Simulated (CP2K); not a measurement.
# C3H3AlCl2 (SMILES [Cl][Al]([Cl])[CH]1C=C1): MNDOD

What is the vertical singlet–triplet gap of C3H3AlCl2 at MNDOD? 

The results are computed with CP2K 2026.2.

### 1 Starting point

C3H3AlCl2 has 9 atoms, charge 0, and is taken as a singlet. As SMILES, `[Cl][Al]([Cl])[CH]1C=C1`. The shape comes from GFN2-xTB, which is rough for such elements, and wasn't checked as a minimum.

Bond lengths: Cl1–Al2 2.033 Å, Al2–Cl3 2.037 Å, Al2–C4 1.985 Å, C4–C5 1.527 Å, C4–C6 1.527 Å, C5–C6 1.290 Å, C4–H7 1.098 Å, C5–H8 1.061 Å, C6–H9 1.062 Å. Some angles: Cl1–Al2–Cl3 119.8°, Cl1–Al2–C4 121.1°, Cl3–Al2–C4 119.1°, Al2–C4–C5 121.5°, Al2–C4–C6 121.4°, C5–C4–C6 50.0°, C4–C5–C6 65.0°, C4–C6–C5 65.0°, Al2–C4–H7 117.1°, C5–C4–H7 115.0°.

### 2 Energy and forces at MNDOD

Contents of calc.inp:

```
&FORCE_EVAL
  METHOD Quickstep
  &DFT
    CHARGE 0
    MULTIPLICITY 1
    # Quickstep
    &QS
      METHOD MNDOD
      EPS_DEFAULT 1.0E-10
      &SE
        &COULOMB
          CUTOFF [angstrom] 50
          RC_RANGE [angstrom] 0
        &END COULOMB
        &EXCHANGE
          CUTOFF [angstrom] 50
          RC_RANGE [angstrom] 0
        &END EXCHANGE
      &END SE
    &END QS
    &POISSON
      PERIODIC NONE
      POISSON_SOLVER ANALYTIC
    &END POISSON
    # SCF settings
    &SCF
      SCF_GUESS ATOMIC
      EPS_SCF 1.0E-07
      MAX_SCF 150
      ADDED_MOS 4
      &DIAGONALIZATION
        ALGORITHM STANDARD
      &END DIAGONALIZATION
      &MIXING
        METHOD DIRECT_P_MIXING
        ALPHA 0.4
      &END MIXING
    &END SCF
    &PRINT
      &MOMENTS
        PERIODIC F
        REFERENCE COM
        MAX_MOMENT 1
      &END MOMENTS
      &MO ON
        ENERGIES T
        OCCUPATION_NUMBERS T
        NDIGITS 6
        &EACH
          QS_SCF 0
        &END EACH
        ADD_LAST NUMERIC
      &END MO
      &HIRSHFELD OFF
      &END HIRSHFELD
    &END PRINT
  &END DFT
  # atoms, cell and kinds
  &SUBSYS
    &CELL
      ABC [angstrom] 10.9 12.2 12.8
      PERIODIC NONE
    &END CELL
    &COORD
      SCALED T
      Cl   0.48689358   0.37997951   0.31121641
      Al   0.52880917   0.42654426   0.45947656
      Cl   0.63363211   0.32715164   0.55100547
      C    0.46871376   0.56757623   0.51742812
      C    0.53585872   0.62577459   0.60626719
      C    0.43423394   0.57910246   0.63254141
      H    0.41810826   0.62177295   0.46418828
      H    0.61481560   0.67284836   0.62474063
      H    0.36636789   0.55861230   0.68878359
    &END COORD
  &END SUBSYS
  &PRINT
    &FORCES ON
    &END FORCES
  &END PRINT
&END FORCE_EVAL
&GLOBAL
  PROJECT calc
  RUN_TYPE ENERGY_FORCE
  PRINT_LEVEL MEDIUM
&END GLOBAL
```

The run is started by

```sh
$ OMP_NUM_THREADS=1 cp2k.psmp calc.inp > calc.out
```

Output:

```text
CP2K| version string:                                       CP2K version 2026.2
[...]
 GLOBAL| Method name                                                        CP2K
[...]
 GLOBAL| Run type                                                   ENERGY_FORCE
[...]
                             - Atoms:                                          9
[...]
                             - Spherical basis functions:                     42
[...]
 Number of electrons:                                                         32
[...]
     1 P_Mix/Diag. 0.40E+00    0.0     0.64642946       -30.1906036741 -3.02E+01
[...]
    16 DIIS/Diag.  0.41E-07    0.0     0.00000005       -36.9784647218 -2.13E-14
  *** SCF run converged in    16 steps ***
  Core-core repulsion energy [eV]:                           2041.52172364533590
  Core Hamiltonian energy [eV]:                             -1625.44031731188443
  Two-electron integral energy [eV]:                        -2844.63320861149577
  Electronic energy [eV]:                                   -3047.75692161763254
  Total energy [eV]:                                        -1006.23519797229619
  Atomic reference energy [eV]:                              1004.24822457671178
  Heat of formation [kcal/mol]:                               -45.82069865994980
[...]
 SE_DIPOLE| Moment [Debye]          0.10376258      -0.69256842      -0.80478081
 SE_DIPOLE| Derivative [a.u.]       0.00000000       0.00000000       0.00000000
 ENERGY| Total FORCE_EVAL ( QS ) energy [hartree]            -36.978464721846741
 FORCES| Atomic forces [hartree/bohr]
 FORCES|   Atom     x               y               z               |f|
 FORCES|      1 -5.20561012E-03 -5.60482299E-03 -2.06426529E-02   2.20143484E-02
 FORCES|      2 -1.85494344E-02  4.95858035E-02  2.22906343E-02   5.74430657E-02
 FORCES|      3  1.24044240E-02 -1.33784886E-02  1.24189264E-02   2.20699665E-02
 FORCES|      4  1.10059101E-02 -3.00487159E-02 -1.41105876E-02   3.49737626E-02
 FORCES|      5  4.79233975E-02  2.24576709E-02 -9.97144794E-03   5.38556291E-02
 FORCES|      6 -4.46324483E-02 -2.56600067E-02  1.84638857E-02   5.46937516E-02
 FORCES|      7 -3.45971465E-03  9.84754904E-04 -1.03352272E-02   1.09433217E-02
 FORCES|      8  3.56862071E-03  2.51991874E-03 -2.68351184E-05   4.36872571E-03
 FORCES|      9 -3.05514498E-03 -8.56113718E-04  1.91330428E-03   3.70507420E-03
 FORCES| Sum     2.77555756E-17  6.41847686E-16 -1.11022302E-16
 FORCES| Total atomic force                                       6.51969919E-16
[...]
```

Run time: 0.86 s. Hardware: 1 thread of Intel Xeon Platinum 8488C (Sapphire Rapids), shared host; peak memory 0.19 GiB.

### 3 The triplet

Contents of gas.inp:

```
&force_eval
  method Quickstep
  &dft
    multiplicity 3
    unrestricted_kohn_sham T
    &qs
      method MNDOD
      eps_default 1.0E-10
      &se
        &coulomb
          cutoff [angstrom] 50
          rc_range [angstrom] 0
        &end
        &exchange
          cutoff [angstrom] 50
          rc_range [angstrom] 0
        &end
      &end
    &end
    &poisson
      periodic NONE
      poisson_solver ANALYTIC
    &end
    &scf
      scf_guess ATOMIC
      eps_scf 1.0E-07
      max_scf 80
      added_mos 2
      &diagonalization
        algorithm STANDARD
      &end
      &mixing
        method DIRECT_P_MIXING
        alpha 0.4
      &end
    &end
    ! extra output
    &print
      &moments
        periodic F
        reference COM
        max_moment 1
      &end
      &mo ON
        energies T
        occupation_numbers T
        ndigits 6
        &each
          qs_scf 0
        &end
        add_last NUMERIC
      &end
      &hirshfeld OFF
      &end
    &end
  &end
  &subsys
    ! vacuum box
    &cell
      abc 10.9 12.2 12.8
      periodic NONE
    &end
    &coord
      SCALED T
      Cl   0.48689358   0.37997951   0.31121641
      Al   0.52880917   0.42654426   0.45947656
      Cl   0.63363211   0.32715164   0.55100547
      C    0.46871376   0.56757623   0.51742812
      C    0.53585872   0.62577459   0.60626719
      C    0.43423394   0.57910246   0.63254141
      H    0.41810826   0.62177295   0.46418828
      H    0.61481560   0.67284836   0.62474063
      H    0.36636789   0.55861230   0.68878359
    &end
  &end
  ! extra output
  &print
    &forces ON
    &end
  &end
&end

&global
  project gas
  run_type ENERGY_FORCE
  print_level MEDIUM
&end
```

The run is started by

```sh
$ OMP_NUM_THREADS=1 cp2k.psmp -i gas.inp > gas.out 2>&1
```

Output:

```text
CP2K| version string:                                       CP2K version 2026.2
[...]
 GLOBAL| Method name                                                        CP2K
[...]
 GLOBAL| Run type                                                   ENERGY_FORCE
[...]
                             - Atoms:                                          9
[...]
                             - Spherical basis functions:                     42
[...]
 Number of electrons:                                                         17
[...]
     1 P_Mix/Diag. 0.40E+00    0.0     0.33835303       -30.1906036741 -3.02E+01
[...]
    27 DIIS/Diag.  0.46E-07    0.0     0.00000004       -36.9046401112 -1.49E-13
  *** SCF run converged in    27 steps ***
  Core-core repulsion energy [eV]:                           2041.52172364533590
  Core Hamiltonian energy [eV]:                             -1624.10366202854743
  Two-electron integral energy [eV]:                        -2843.28877953947404
  Electronic energy [eV]:                                   -3045.74805179828445
  Total energy [eV]:                                        -1004.22632815294833
  Atomic reference energy [eV]:                              1004.24822457671178
  Heat of formation [kcal/mol]:                                 0.50494356754939
[...]
 SE_DIPOLE| Moment [Debye]          0.17323365      -0.31612726       0.03938570
 SE_DIPOLE| Derivative [a.u.]       0.00000000       0.00000000       0.00000000
 ENERGY| Total FORCE_EVAL ( QS ) energy [hartree]            -36.904640111164042
 FORCES| Atomic forces [hartree/bohr]
 FORCES|   Atom     x               y               z               |f|
 FORCES|      1 -5.40251985E-03 -4.34888055E-03 -1.94560486E-02   2.06552127E-02
 FORCES|      2 -1.65906366E-02  4.69069566E-02  2.41114780E-02   5.52890149E-02
 FORCES|      3  1.16797909E-02 -1.26161238E-02  1.15170023E-02   2.06936086E-02
 FORCES|      4  1.34825238E-02 -1.58863766E-02  1.75620063E-02   2.72503115E-02
 FORCES|      5  1.85438459E-01  8.72951523E-02 -6.86636350E-02   2.16154020E-01
 FORCES|      6 -1.85330660E-01 -1.03894264E-01  4.42508312E-02   2.17024441E-01
 FORCES|      7 -3.31608072E-03  5.97122511E-04 -1.02028059E-02   1.07447752E-02
 FORCES|      8  3.21005358E-03  2.55214289E-03 -4.82813632E-04   4.12928400E-03
 FORCES|      9 -3.17093008E-03 -6.05729329E-04  1.36398518E-03   3.50459144E-03
 FORCES| Sum     7.49400542E-16 -5.89805982E-16 -2.77555756E-16
 FORCES| Total atomic force                                       9.93231829E-16
[...]
```

It took 1 s on 1 thread of Intel Xeon Platinum 8488C (Sapphire Rapids), shared host; peak memory 0.19 GiB.

### 4 Outcome

At MNDOD:

| quantity | value |
| --- | --- |
| singlet: total energy | -36.97846 Eh |
| singlet: dipole moment | 1.07 D |
| singlet: HOMO energy | -9.66 eV |
| singlet: LUMO energy | 0.13 eV |
| singlet: HOMO–LUMO gap | 9.78 eV |
| singlet: heat of formation at this unrelaxed shape | -45.8 kcal/mol |
| singlet: largest force on an atom | 2.954 eV/Å |
| triplet: total energy | -36.90464 Eh |
| triplet: dipole moment | 0.36 D |
| triplet: HOMO energy (highest over α and β) | -8.02 eV |
| triplet: LUMO energy (lowest over α and β) | -1.17 eV |
| triplet: heat of formation at this unrelaxed shape | 0.5 kcal/mol |
| triplet: largest force on an atom | 11.160 eV/Å |
| vertical energy of the triplet above the singlet | 2.009 eV |

What this shows: At this shape the triplet lies 2.01 eV (46 kcal/mol) above the singlet. The largest force (singlet) is 2.95 eV/Å: the shape isn't a stationary point for this species at this level.
